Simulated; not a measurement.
# TlF: the cost of one run

Method: DFT LDA, scalar-relativistic, plane waves, PAW.

### 1 Starting point

It takes space group P4/nmm (No. 129, tetragonal). Conventional cell: a = 3.783 Å, b = 3.783 Å, c = 6.123 Å, α = 90.00°, β = 90.00°, γ = 90.00°. Tl (site symmetry 4mm) is surrounded by 5 F at 2.43 to 2.76 Å. Around F (site symmetry 4mm) lie 5 Tl at 2.43 to 2.76 Å.

Coordinates:

```xyz
4
Lattice="3.7828 0.0000 0.0000 0.0000 3.7828 0.0000 0.0000 0.0000 6.1231" Properties=species:S:1:pos:R:3 pbc="T T T"
Tl    1.8914    0.0000    1.5547
Tl    0.0000    1.8914    4.5685
F     1.8914    0.0000    5.2500
F     0.0000    1.8914    0.8732
```

The cell is taken as given, not relaxed at this level.

### 2 The reference cell

Reference values: F = -23881.5152 eV; pressure -3.95 GPa; largest force 0.335 eV/Å; gap on the mesh 2.99 eV. It was computed beforehand with the settings of the runs below.

### 3 The scan: an energy map of one atom

Atom 3 (F) is moved by p along (1.000, 0.000, 0.000) and q along (0.000, 1.000, 0.000) (Å), all else fixed; its images in the other cells move with it. Points alike by symmetry are run once.

### 4 p = -0.450, q = -0.450

The input, input.yaml:

```yaml
crystal:
  lattice:
    - [3.78283, 0.0, 0.0]
    - [0.0, 3.78283, 0.0]
    - [0.0, 0.0, 6.12312]
  atoms:
    - { symbol: Tl, position: [0.5, 0.0, 0.2539] }
    - { symbol: Tl, position: [0.0, 0.5, 0.7461] }
    - { symbol: F, position: [0.3810414425, -0.1189585575, 0.8574] }
    - { symbol: F, position: [0.0, 0.5, 0.1426] }
basis:
  ecutwfc: 420
kpoints:
  mp_grid: { grid: [6, 6, 4] }
hamiltonian:
  xc: lda
scf:
  occupations: { method: gaussian, width: 0.05 }
output:
  forces: true
  stress: true
  eigenvalues: true
```

Launch:

```bash
$ dft run input.yaml --threads 1 --pin off --max-ram 2560MiB --backend cpu --events-out ev --progress --plain --runs-dir out
```

What time and memory should one allow on 1 thread of Arm Neoverse V2, shared host?

About 7.8 s, with a peak of 0.36 GiB.
